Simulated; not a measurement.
# CH6AlNS: rigid scan of one bond length in Python

How does the energy of CH6AlNS change as one bond is stretched? Wanted for CH6AlNS: a rigid scan of one bond length.

Program: the Python package of the program. Level of theory: PBE/def2-SVP. These are calculated values, not measurements.

### 1 The structure

Bond lengths: C1–Al2 1.983 Å, Al2–N3 1.779 Å, Al2–S4 2.208 Å, C1–H5 1.094 Å, C1–H6 1.095 Å, C1–H7 1.093 Å, N3–H8 1.011 Å, N3–H9 1.013 Å, S4–H10 1.328 Å. Angles: C1–Al2–N3 126.4°, C1–Al2–S4 118.8°, N3–Al2–S4 114.8°, Al2–C1–H5 112.0°, Al2–C1–H6 111.5°, Al2–C1–H7 111.7°, H5–C1–H6 107.0°, H5–C1–H7 106.7°, H6–C1–H7 107.7°, Al2–N3–H8 122.4°, Al2–N3–H9 129.9°, H8–N3–H9 107.7°, Al2–S4–H10 90.3°.

No structure file is read: the coordinates are typed or built in the script.

### 2 The script

The input, scan_ch6alns.py:

```python
"""Potential curve of CH6AlNS along one bond."""

import dft as az
import matplotlib.pyplot as plt
import numpy as np


def main() -> None:
    geometry_ang = [
        ("C", (-1.41217, 1.08616, 0.16952)),
        ("Al", (0.26864, 0.06688, -0.09365)),
        ("N", (0.55639, -1.62847, 0.36223)),
        ("S", (1.98226, 1.07072, -1.05893)),
        ("H", (-2.19103, 0.78091, -0.53527)),
        ("H", (-1.25591, 2.16063, 0.02879)),
        ("H", (-1.82195, 0.93923, 1.17239)),
        ("H", (-0.15481, -2.20084, 0.79725)),
        ("H", (1.39379, -2.1909, 0.27437)),
        ("H", (2.63479, -0.08432, -1.11671)),
    ]
    ch6alns = az.Crystal.molecule()
    for symbol, xyz in geometry_ang:
        ch6alns = ch6alns.atom(symbol, xyz)

    symbols = [site.symbol for site in ch6alns.cartesian_sites]
    start = np.array([site.position_ang for site in ch6alns.cartesian_sites])
    axis = (start[8] - start[2]) / np.linalg.norm(start[8] - start[2])
    moving = [8]
    lengths, energies = [0.891, 0.932, 0.972, 1.013, 1.053, 1.094, 1.134, 1.195], []
    for length in lengths:
        xyz = start.copy()
        xyz[moving] += (length - np.linalg.norm(start[8] - start[2])) * axis
        point = az.Crystal.molecule()
        for symbol, place in zip(symbols, xyz):
            point = point.atom(symbol, place.tolist())
        job = (
            point.calculation()
            .basis(gaussian="def2-SVP")
            .functional("pbe")
        )
        r = job.run().report
        energies.append(r["free_energy_ev"])
        print(f"r = {length:6.3f} A  E = {energies[-1]:.5f} eV  <S^2> = {abs(r['mean_field']['state']['spin_squared']):.3f}")

    # quartic fit about the minimum
    fit = np.polynomial.Polynomial.fit(lengths, np.array(energies) - min(energies), 4).convert()
    roots = [r.real for r in fit.deriv().roots() if abs(r.imag) < 1e-9 and fit.deriv(2)(r.real) > 0]
    r_e = min(roots, key=lambda r: abs(r - lengths[int(np.argmin(energies))]))
    print(f"minimum of the fit at {r_e:.4f} A, force constant {fit.deriv(2)(r_e):.2f} eV/A^2")
    plt.figure(figsize=(4.5, 3))
    plt.plot(lengths, np.array(energies) - min(energies), "o-")
    plt.xlabel("bond length (A)")
    plt.ylabel("E - E(min) (eV)")
    plt.tight_layout()
    plt.savefig("scan.png", dpi=100)


if __name__ == "__main__":
    main()
```

### 3 The calls as engine input

The engine receives this input (first run):

```yaml
crystal:
  periodic: [false, false, false]
  atoms:
    - { symbol: C, position_ang: [-1.41217, 1.08616, 0.16952] }
    - { symbol: Al, position_ang: [0.26864, 0.06688, -0.09365] }
    - { symbol: "N", position_ang: [0.55639, -1.62847, 0.36223] }
    - { symbol: S, position_ang: [1.98226, 1.07072, -1.05893] }
    - { symbol: H, position_ang: [-2.19103, 0.78091, -0.53527] }
    - { symbol: H, position_ang: [-1.25591, 2.16063, 0.02879] }
    - { symbol: H, position_ang: [-1.82195, 0.93923, 1.17239] }
    - { symbol: H, position_ang: [-0.15481, -2.20084, 0.79725] }
    - { symbol: H, position_ang: [1.2932554981451596, -2.1233771675684046, 0.2849180789741656] }
    - { symbol: H, position_ang: [2.63479, -0.08432, -1.11671] }
basis:
  gaussian:
    orbitals: def2-SVP
hamiltonian:
  xc: pbe
```

### 4 The run

Command:

```bash
$ python scan_ch6alns.py
```

What it wrote:

```text
r =  0.891 A  E = -20039.71363 eV  <S^2> = 0.000
r =  0.932 A  E = -20040.00081 eV  <S^2> = 0.000
r =  0.972 A  E = -20040.15564 eV  <S^2> = 0.000
r =  1.013 A  E = -20040.21440 eV  <S^2> = 0.000
r =  1.053 A  E = -20040.19609 eV  <S^2> = 0.000
r =  1.094 A  E = -20040.11767 eV  <S^2> = 0.000
r =  1.134 A  E = -20039.99670 eV  <S^2> = 0.000
r =  1.195 A  E = -20039.75136 eV  <S^2> = 0.000
minimum of the fit at 1.0215 A, force constant 44.08 eV/A^2
```

Wall time 15 s (1 thread of Arm Neoverse V2, shared host); peak memory 0.23 GiB.

### 5 What changed from run to run

The engine's inputs for some of the other runs:

Run 4, against run 1:

```diff
@@ -12 +12 @@
-    - { symbol: H, position_ang: [1.2932554981451596, -2.1233771675684046, 0.2849180789741656] }
+    - { symbol: H, position_ang: [1.3941506617520163, -2.1911422342837192, 0.274332159372424] }
```

Run 6, against run 1:

```diff
@@ -12 +12 @@
-    - { symbol: H, position_ang: [1.2932554981451596, -2.1233771675684046, 0.2849180789741656] }
+    - { symbol: H, position_ang: [1.4611384343106673, -2.236133794971756, 0.26730380291552996] }
```

Run 8, against run 1:

```diff
@@ -12 +12 @@
-    - { symbol: H, position_ang: [1.2932554981451596, -2.1233771675684046, 0.2849180789741656] }
+    - { symbol: H, position_ang: [1.5446663976245407, -2.2922343829901726, 0.2585400498026127] }
```

### 6 The engine's runs

One row for each of the 8 runs:

```csv
run,distance (Å),energy from run 4 (eV),SCF cycles,CPU time (s)
1,0.89,0.5008,18,1.8
2,0.93,0.2136,18,1.8
3,0.97,0.0588,18,1.8
4,1.01,0.0000,18,1.8
5,1.05,0.0183,18,1.8
6,1.09,0.0967,18,1.8
7,1.13,0.2177,18,1.8
8,1.20,0.4630,17,1.6
```

### 7 Results

| quantity | value |
| --- | --- |
| bond length at the fit's minimum | 1.0215 Å |
| runs compared | 8 |
| range of energy | 0.501 eV |
| lowest point, distance (Å) | 1.01 |

The curve has its lowest point inside the range, at 1.01. The ends stand 0.501 and 0.463 eV above it. The distance scanned is the script's pair 2, 8. Notes:
- The rest of the molecule is held rigid at a force-field or estimated start geometry, and the basis set is modest; single-reference methods fail as a bond breaks.
- The orbitals are restricted, so S² is zero by construction.
